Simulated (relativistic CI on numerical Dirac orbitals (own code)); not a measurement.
**Eu: one ion under different settings**

Aim: see what numerical and physical settings do to the SCF, the total energy and the lowest levels of Eu.

Method: Dirac-Coulomb-Breit CI, KLI orbitals optimised for each configuration, model QED (radiative potential, 1s self-energy scaled to tabulated hydrogen-like ionisation energies), numerical settings as typed. Code: relativistic CI on numerical Dirac orbitals (own code) version 3.

### 1 The system

```
ion            : Eu (Eu I)
nuclear charge : 63
electrons      : 63
isotope        : A = 153
```

### 2 Usual settings

Settings, as recorded:

```ini
atom Eu  Z=63  charge=0  electrons=63
nucleus A=153  rms_radius_fm=5.1115
hamiltonian dirac-coulomb  breit=on  qed=on  c_scale=1
orbitals kli  potential=per-configuration
slater_scale 1
correlation none
mixing on
grid step=0.0125 r_max=259.4
scf mixing=0.4 start=green max_iterations=150 tolerance=2e-08 node_fill=0.05
configurations
  [Xe] 4f7 6s2
end
```

Started as:

```console
> python run_levels.py task.json out
```

task.json lists these runs, among others, and the program works through them in turn.

From the run's result record (rounded, not every field):

```text
{
  "status": "converged",
  "levels [i, E_cm, J2, conf, term, w_term, w_jj]": [
    [0, 0, 7, "4f7", "8S*", 0.9806, 0.3487],
    [1, 32816.064, 7, "4f7", "6P*", 0.8213, 0.3398],
    [2, 33197.578, 5, "4f7", "6P*", 0.8809, 0.4039],
    [3, 33585.576, 3, "4f7", "6P*", 0.9316, 0.3842],
    [4, 35568.288, 7, "4f7", "6I*", 0.9481, 0.3179],
    [5, 35826.322, 9, "4f7", "6I*", 0.9618, 0.3474],
    [6, 35990.592, 17, "4f7", "6I*", 0.9706, 0.3742],
    [7, 36045.559, 11, "4f7", "6I*", 0.973, 0.376],
    [8, 36184.26, 13, "4f7", "6I*", 0.9799, 0.4634],
    [9, 36192.197, 15, "4f7", "6I*", 0.9807, 0.4349],
    [10, 40475.588, 9, "4f7", "6D*", 0.9501, 0.3665],
    [11, 41015.039, 1, "4f7", "6D*", 0.991, 0.5056],
    [12, 41178.424, 7, "4f7", "6D*", 0.8554, 0.318],
    [13, 41205.398, 3, "4f7", "6D*", 0.9261, 0.4037],
    "... 16 more rows left out ..."
  ],
  "total_energy [Ha]": -10830.447053,
  "n_levels_all": 327,
  "overlap": 1.56597e-11,
  "scf_iterations": [55],
  "orbital_energies [Ha]": {"1s": -1774.14, "2s": -291.45, "2p1/2": -276.429, "2p3/2": -252.679, "3s": -64.4304, "3p1/2": -57.9675, "3p3/2": -53.1142, "3d3/2": -41.9681, "3d5/2": -40.9133, "4s": -13.0502, "4p1/2": -10.5524, "4p3/2": -9.49349, "4d3/2": -5.38517, "4d5/2": -5.19552, "5s": -1.94155, "5p1/2": -1.27348, "5p3/2": -1.13501, "6s": -0.442292, "4f5/2": -0.428737, "4f7/2": -0.406158},
  "configurations [conf, odd, states, E_av_Ha, breit_Ha, qed_Ha]": [
    ["4f7", 1, 3432, -10846.43139, 9.819, 6.578]
  ],
  "scf_steps of the first configuration [iteration, E_Ha, residual, outer_eigenvalue_Ha]": [
    [1, -10843.0041, 0.992, -0.193],
    [1, "-", "-", "4f5/2 not found"],
    [3, -10844.96192, 0.688, -0.1819],
    [4, -10845.80223, 0.6, -0.1745],
    [5, -10846.23774, 0.279, -0.2141],
    [6, -10846.23715, 0.28, -0.2138],
    [7, -10846.36204, 0.154, -0.3068],
    [8, -10846.35002, 0.173, -0.2917],
    [9, -10846.36117, 0.164, -0.308],
    [10, -10846.37415, 0.15, -0.3135],
    ["...", "...", "...", "..."],
    [46, -10846.4314, 0.00018, -0.4422],
    [47, -10846.43139, 0.000101, -0.4423],
    [48, -10846.43139, 2.24e-05, -0.4423],
    [49, -10846.43139, 5.4e-06, -0.4423],
    [50, -10846.43139, 2.76e-06, -0.4423],
    [51, -10846.43139, 1.57e-06, -0.4423],
    [52, -10846.43139, 5.2e-07, -0.4423],
    [53, -10846.43139, 8.11e-08, -0.4423],
    [54, -10846.43139, 3.14e-08, -0.4423],
    [55, -10846.43139, 5.36e-09, -0.4423]
  ]
}
```

Wall time 0.56 s (1 thread, shared host).

### 3 QED terms off

Settings: those of step 2 with these lines changed.

```diff
@@ -2,3 +2,3 @@
 nucleus A=153  rms_radius_fm=5.1115
-hamiltonian dirac-coulomb  breit=on  qed=on  c_scale=1
+hamiltonian dirac-coulomb  breit=on  qed=off  c_scale=1
 orbitals kli  potential=per-configuration
```

Main fields:

```text
{
  "status": "converged",
  "levels [i, E_cm, J2, conf, term, w_term]": [
    [0, 0, 7, "4f7", "8S*", 0.9808],
    [1, 32824.923, 7, "4f7", "6P*", 0.8226],
    [2, 33202.691, 5, "4f7", "6P*", 0.8818],
    [3, 33587.238, 3, "4f7", "6P*", 0.9321],
    [4, 35572.721, 7, "4f7", "6I*", 0.9485],
    [5, 35828.229, 9, "4f7", "6I*", 0.9621],
    [6, 35991.128, 17, "4f7", "6I*", 0.9709],
    [7, 36045.42, 11, "4f7", "6I*", 0.9732],
    "... 22 more rows left out ..."
  ],
  "total_energy [Ha]": -10837.024541,
  "n_levels_all": 327,
  "overlap": 1.56597e-11,
  "scf_iterations": [55],
  "orbital_energies [Ha]": {"1s": -1774.14, "2s": -291.45, "2p1/2": -276.429, "2p3/2": -252.679, "3s": -64.4304, "3p1/2": -57.9675, "3p3/2": -53.1142, "3d3/2": -41.9681, "3d5/2": -40.9133, "4s": -13.0502, "4p1/2": -10.5524, "4p3/2": -9.49349, "4d3/2": -5.38517, "4d5/2": -5.19552, "5s": -1.94155, "5p1/2": -1.27348, "5p3/2": -1.13501, "6s": -0.442292, "4f5/2": -0.428737, "4f7/2": -0.406158},
  "configurations [conf, odd, states, E_av_Ha, breit_Ha, qed_Ha]": [
    ["4f7", 1, 3432, -10846.43139, 9.819, 0]
  ],
  "scf_steps of the first configuration [iteration, E_Ha, residual, outer_eigenvalue_Ha]": [
    [1, -10843.0041, 0.992, -0.193],
    [1, "-", "-", "4f5/2 not found"],
    [3, -10844.96192, 0.688, -0.1819],
    [4, -10845.80223, 0.6, -0.1745],
    [5, -10846.23774, 0.279, -0.2141],
    [6, -10846.23715, 0.28, -0.2138],
    [7, -10846.36204, 0.154, -0.3068],
    [8, -10846.35002, 0.173, -0.2917],
    [9, -10846.36117, 0.164, -0.308],
    [10, -10846.37415, 0.15, -0.3135],
    ["...", "...", "...", "..."],
    [46, -10846.4314, 0.00018, -0.4422],
    [47, -10846.43139, 0.000101, -0.4423],
    [48, -10846.43139, 2.24e-05, -0.4423],
    [49, -10846.43139, 5.4e-06, -0.4423],
    [50, -10846.43139, 2.76e-06, -0.4423],
    [51, -10846.43139, 1.57e-06, -0.4423],
    [52, -10846.43139, 5.2e-07, -0.4423],
    [53, -10846.43139, 8.11e-08, -0.4423],
    [54, -10846.43139, 3.14e-08, -0.4423],
    [55, -10846.43139, 5.36e-09, -0.4423]
  ]
}
```

It took 0.51 s on 1 thread, shared host.

### 4 Speed-of-light factor 0.8

Settings: those of step 3 with these lines changed.

```diff
@@ -2,3 +2,3 @@
 nucleus A=153  rms_radius_fm=5.1115
-hamiltonian dirac-coulomb  breit=on  qed=off  c_scale=1
+hamiltonian dirac-coulomb  breit=on  qed=on  c_scale=0.8
 orbitals kli  potential=per-configuration
```

Main fields:

```text
{
  "status": "converged",
  "levels [i, E_cm, J2, conf, term, w_term]": [
    [0, 0, 7, "4f7", "8S*", 0.953],
    [1, 29979.798, 7, "4f7", "6P*", 0.6507],
    [2, 30784.264, 5, "4f7", "6P*", 0.7722],
    [3, 31595.841, 3, "4f7", "6P*", 0.8591],
    [4, 32896.476, 7, "4f7", "6I*", 0.8701],
    [5, 33537.383, 9, "4f7", "6I*", 0.9072],
    [6, 34021.023, 17, "4f7", "6I*", 0.9278],
    [7, 34065.727, 11, "4f7", "6I*", 0.9351],
    "... 22 more rows left out ..."
  ],
  "total_energy [Ha]": -11107.81693,
  "n_levels_all": 327,
  "overlap": 1.42565e-11,
  "scf_iterations": [39],
  "orbital_energies [Ha]": {"1s": -1843.09, "2s": -309.505, "2p1/2": -293.147, "2p3/2": -252.656, "3s": -68.5712, "3p1/2": -61.6546, "3p3/2": -53.3338, "3d3/2": -42.0, "3d5/2": -40.3498, "4s": -14.0157, "4p1/2": -11.3533, "4p3/2": -9.52698, "4d3/2": -5.36679, "4d5/2": -5.06954, "5s": -2.0682, "5p1/2": -1.34456, "5p3/2": -1.10092, "6s": -0.412737, "4f5/2": -0.341525, "4f7/2": -0.308594},
  "configurations [conf, odd, states, E_av_Ha, breit_Ha, qed_Ha]": [
    ["4f7", 1, 3432, -11132.3464, 15.96, 8.961]
  ],
  "scf_steps of the first configuration [iteration, E_Ha, residual, outer_eigenvalue_Ha]": [
    [1, -11126.35811, 1.32, -0.2114],
    [2, -11110.93125, 2.28, -0.1791],
    [3, -11131.45405, 0.56, -0.2856],
    [4, -11132.24071, 0.197, -0.2876],
    [5, -11132.25843, 0.184, -0.2894],
    [6, -11111.74654, 2.16, -0.3242],
    [7, -11132.24242, 0.472, -0.3708],
    [8, -11132.33133, 0.142, -0.3488],
    [9, -11132.33935, 0.116, -0.3462],
    [10, -11132.32715, 0.154, -0.3509],
    ["...", "...", "...", "..."],
    [30, -11132.34619, 0.00106, -0.4131],
    [31, -11132.34646, 0.000725, -0.4129],
    [32, -11132.34639, 0.000296, -0.4129],
    [33, -11132.3464, 2.98e-05, -0.4127],
    [34, -11132.3464, 9.97e-06, -0.4127],
    [35, -11132.3464, 7.32e-06, -0.4127],
    [36, -11132.3464, 1.64e-06, -0.4127],
    [37, -11132.3464, 1.31e-07, -0.4127],
    [38, -11132.3464, 1.48e-07, -0.4127],
    [39, -11132.3464, 1.95e-08, -0.4127]
  ]
}
```

Wall time 0.45 s (1 thread, shared host).

With a scaled speed of light this is not the real ion; the QED potentials keep the true α and change only through the orbitals.

### 5 Node fill 0.5

Settings, as recorded:

```ini
atom Eu  Z=63  charge=0  electrons=63
nucleus A=153  rms_radius_fm=5.1115
hamiltonian dirac-coulomb  breit=on  qed=on  c_scale=1
orbitals kli  potential=per-configuration
slater_scale 1
correlation none
mixing on
grid step=0.0125 r_max=259.4
scf mixing=0.4 start=green max_iterations=150 tolerance=2e-08 node_fill=0.5
configurations
  [Xe] 4f7 6s2
end
```

Main fields:

```text
{
  "status": "converged",
  "levels [i, E_cm, J2, conf, term, w_term]": [
    [0, 0, 7, "4f7", "8S*", 0.9674],
    [1, 30613.81, 7, "4f7", "6P*", 0.7331],
    [2, 31216.387, 5, "4f7", "6P*", 0.8239],
    [3, 31810.61, 3, "4f7", "6P*", 0.8946],
    [4, 33474.579, 7, "4f7", "6I*", 0.9109],
    [5, 33915.342, 9, "4f7", "6I*", 0.9356],
    [6, 34248.987, 17, "4f7", "6I*", 0.9503],
    [7, 34284.014, 11, "4f7", "6I*", 0.9547],
    "... 22 more rows left out ..."
  ],
  "total_energy [Ha]": -10830.343583,
  "n_levels_all": 327,
  "overlap": 1.2697e-11,
  "scf_iterations": [44],
  "orbital_energies [Ha]": {"1s": -1771.0, "2s": -290.018, "2p1/2": -274.815, "2p3/2": -251.165, "3s": -63.8368, "3p1/2": -57.3338, "3p3/2": -52.5162, "3d3/2": -41.3214, "3d5/2": -40.2806, "4s": -12.8862, "4p1/2": -10.3822, "4p3/2": -9.33371, "4d3/2": -5.22703, "4d5/2": -5.04075, "5s": -1.8576, "5p1/2": -1.19359, "5p3/2": -1.05837, "6s": -0.377842, "4f5/2": -0.3159, "4f7/2": -0.29491},
  "configurations [conf, odd, states, E_av_Ha, breit_Ha, qed_Ha]": [
    ["4f7", 1, 3432, -10846.30174, 9.78, 6.572]
  ],
  "scf_steps of the first configuration [iteration, E_Ha, residual, outer_eigenvalue_Ha]": [
    [1, -10843.0041, 1.13, -0.193],
    [2, -10823.47985, 2.28, -0.167],
    [3, -10846.03613, 0.487, -0.2579],
    [4, -10846.37432, 0.285, -0.2603],
    [5, -10846.36924, 0.277, -0.2457],
    [6, -10846.36226, 0.1, -0.2318],
    [7, -10846.36207, 0.1, -0.2319],
    [8, -10846.36204, 0.1, -0.2319],
    [9, -10846.36271, 0.1, -0.2316],
    [10, -10846.36923, 0.103, -0.2342],
    ["...", "...", "...", "..."],
    [35, -10846.30176, 2.13e-05, -0.3779],
    [36, -10846.30176, 2.27e-05, -0.3779],
    [37, -10846.30173, 2.48e-05, -0.3779],
    [38, -10846.30175, 2.19e-05, -0.3778],
    [39, -10846.30174, 9.38e-06, -0.3779],
    [40, -10846.30174, 2.62e-06, -0.3778],
    [41, -10846.30174, 9.93e-07, -0.3778],
    [42, -10846.30174, 3.17e-07, -0.3778],
    [43, -10846.30174, 2e-08, -0.3778],
    [44, -10846.30174, 1.08e-08, -0.3778]
  ]
}
```

Run time: 0.48 s. Hardware: 1 thread, shared host.

### 6 Nuclear radius 5.6227

Settings, as recorded:

```ini
atom Eu  Z=63  charge=0  electrons=63
nucleus A=153  rms_radius_fm=5.6227
hamiltonian dirac-coulomb  breit=on  qed=on  c_scale=1
orbitals kli  potential=per-configuration
slater_scale 1
correlation none
mixing on
grid step=0.0125 r_max=259.4
scf mixing=0.4 start=green max_iterations=150 tolerance=2e-08 node_fill=0.05
configurations
  [Xe] 4f7 6s2
end
```

Main fields:

```text
{
  "status": "converged",
  "levels [i, E_cm, J2, conf, term, w_term]": [
    [0, 0, 7, "4f7", "8S*", 0.9806],
    [1, 32816.276, 7, "4f7", "6P*", 0.8213],
    [2, 33197.793, 5, "4f7", "6P*", 0.8809],
    [3, 33585.794, 3, "4f7", "6P*", 0.9316],
    [4, 35568.52, 7, "4f7", "6I*", 0.9481],
    [5, 35826.553, 9, "4f7", "6I*", 0.9618],
    [6, 35990.814, 17, "4f7", "6I*", 0.9706],
    [7, 36045.789, 11, "4f7", "6I*", 0.973],
    "... 22 more rows left out ..."
  ],
  "total_energy [Ha]": -10830.308977,
  "n_levels_all": 327,
  "overlap": 1.56597e-11,
  "scf_iterations": [51],
  "orbital_energies [Ha]": {"1s": -1774.09, "2s": -291.443, "2p1/2": -276.429, "2p3/2": -252.679, "3s": -64.4288, "3p1/2": -57.9675, "3p3/2": -53.1143, "3d3/2": -41.9682, "3d5/2": -40.9134, "4s": -13.0498, "4p1/2": -10.5525, "4p3/2": -9.49352, "4d3/2": -5.38519, "4d5/2": -5.19554, "5s": -1.94149, "5p1/2": -1.27349, "5p3/2": -1.13503, "6s": -0.442293, "4f5/2": -0.428752, "4f7/2": -0.406173},
  "configurations [conf, odd, states, E_av_Ha, breit_Ha, qed_Ha]": [
    ["4f7", 1, 3432, -10846.29062, 9.818, 6.575]
  ],
  "scf_steps of the first configuration [iteration, E_Ha, residual, outer_eigenvalue_Ha]": [
    [1, -10842.86357, 0.992, -0.193],
    [1, "-", "-", "4f5/2 not found"],
    [3, -10844.82126, 0.688, -0.1819],
    [4, -10845.66229, 0.599, -0.1745],
    [5, -10846.09702, 0.279, -0.2141],
    [6, -10846.09642, 0.28, -0.2138],
    [7, -10846.22082, 0.154, -0.3062],
    [8, -10846.20891, 0.173, -0.2912],
    [9, -10846.22039, 0.163, -0.3077],
    [10, -10846.23352, 0.15, -0.3134],
    ["...", "...", "...", "..."],
    [42, -10846.29062, 0.000338, -0.4426],
    [43, -10846.29064, 0.000428, -0.4424],
    [44, -10846.29062, 0.000176, -0.4423],
    [45, -10846.29062, 1.95e-05, -0.4423],
    [46, -10846.29062, 5.93e-06, -0.4423],
    [47, -10846.29062, 1.88e-06, -0.4423],
    [48, -10846.29062, 9.31e-07, -0.4423],
    [49, -10846.29062, 2.37e-07, -0.4423],
    [50, -10846.29062, 5.57e-08, -0.4423],
    [51, -10846.29062, 1.83e-08, -0.4423]
  ]
}
```

Run time: 0.53 s. Hardware: 1 thread, shared host.

The changed nuclear radius is not that of the isotope named.

### 7 Comparison

| setting | total energy less usual (Ha) | largest shift of a level among the lowest eight of both runs, same label and place (cm⁻¹) | SCF iterations | time | lowest level | kind of change |
| --- | --- | --- | --- | --- | --- | --- |
| usual | 0 | 0 | 55 | 0.56 s | 4f7 8S°7/2 | - |
| QED terms off | -6.58 | 8.86 | 55 | 0.51 s | 4f7 8S°7/2 | model term |
| speed-of-light factor 0.8 | -277 | 2840 | 39 | 0.45 s | 4f7 8S°7/2 | unphysical constant |
| node fill 0.5 | 0.103 | 2200 | 44 | 0.48 s | 4f7 8S°7/2 | numerical |
| nuclear radius 5.6227 | 0.138 | 0.232 | 51 | 0.53 s | 4f7 8S°7/2 | unphysical constant |

### 8 Summary of results

| quantity | value |
| --- | --- |
| lowest level, usual settings | 4f7 8S°7/2 |
| total energy | -10830.4471 Ha |
| first excitation | 32816 cm⁻¹ |

**Reading.** Among the runs whose levels can be followed, they move most under «speed-of-light factor 0.8» (unphysical constant), by up to 2840 cm⁻¹. Only the listed configurations are in the model. Near neutrality, missing correlation can shift configurations against each other by thousands of cm⁻¹.
